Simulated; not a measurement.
# TiZn: the cost of one run

Computed with an electronic-structure code (DFT PBE, scalar-relativistic, plane waves, PAW, unless a step's input says otherwise).

## (1) The starting structure

The structure is cubic, space group Pm-3m (No. 221). Conventional cell: a = 3.124 Å, b = 3.124 Å, c = 3.124 Å, α = 90.00°, β = 90.00°, γ = 90.00°. Around Ti (site symmetry m-3m) lie 8 Zn at 2.71 Å. Around Zn (site symmetry m-3m) lie 8 Ti at 2.71 Å.

Structure file:

```cif
data_structure
_symmetry_space_group_name_H-M 'Pm-3m'
_symmetry_Int_Tables_number 221
_cell_length_a 3.1237
_cell_length_b 3.1237
_cell_length_c 3.1237
_cell_angle_alpha 90.000
_cell_angle_beta 90.000
_cell_angle_gamma 90.000
_cell_volume 30.48
loop_
_atom_site_label
_atom_site_type_symbol
_atom_site_symmetry_multiplicity
_atom_site_Wyckoff_symbol
_atom_site_fract_x
_atom_site_fract_y
_atom_site_fract_z
_atom_site_occupancy
Ti1 Ti 1 b 0.50000 0.50000 0.50000 1
Zn1 Zn 1 a 0.00000 0.00000 0.00000 1
```

Source of the structure: the Materials Project (structure only).

## (2) A first look at the start

Input file input.yaml:

```yaml
crystal:
  lattice:
    - [3.12374757, 0.0, 0.0]
    - [0.0, 3.12374757, 0.0]
    - [0.0, 0.0, 3.12374757]
  atoms:
    - { symbol: Ti, position: [0.5, 0.5, 0.5] }
    - { symbol: Zn, position: [0.0, 0.0, 0.0] }
basis:
  ecutwfc: 420
kpoints:
  mp_grid: { grid: [6, 6, 6] }
hamiltonian:
  xc: pbe
scf:
  occupations: { method: gaussian, width: 0.1 }
output:
  forces: true
  stress: true
  eigenvalues: true
```

Run with:

```console
$ dft run input.yaml --threads 1 --pin off --max-ram 1228MiB --backend cpu --events-out ev --progress --plain --runs-dir out
```

**Question.** How long does this run take on 1 thread of an x86-64 CPU, shared host, and how much memory does it need?

About 1.3 s, with a peak of 0.43 GiB.
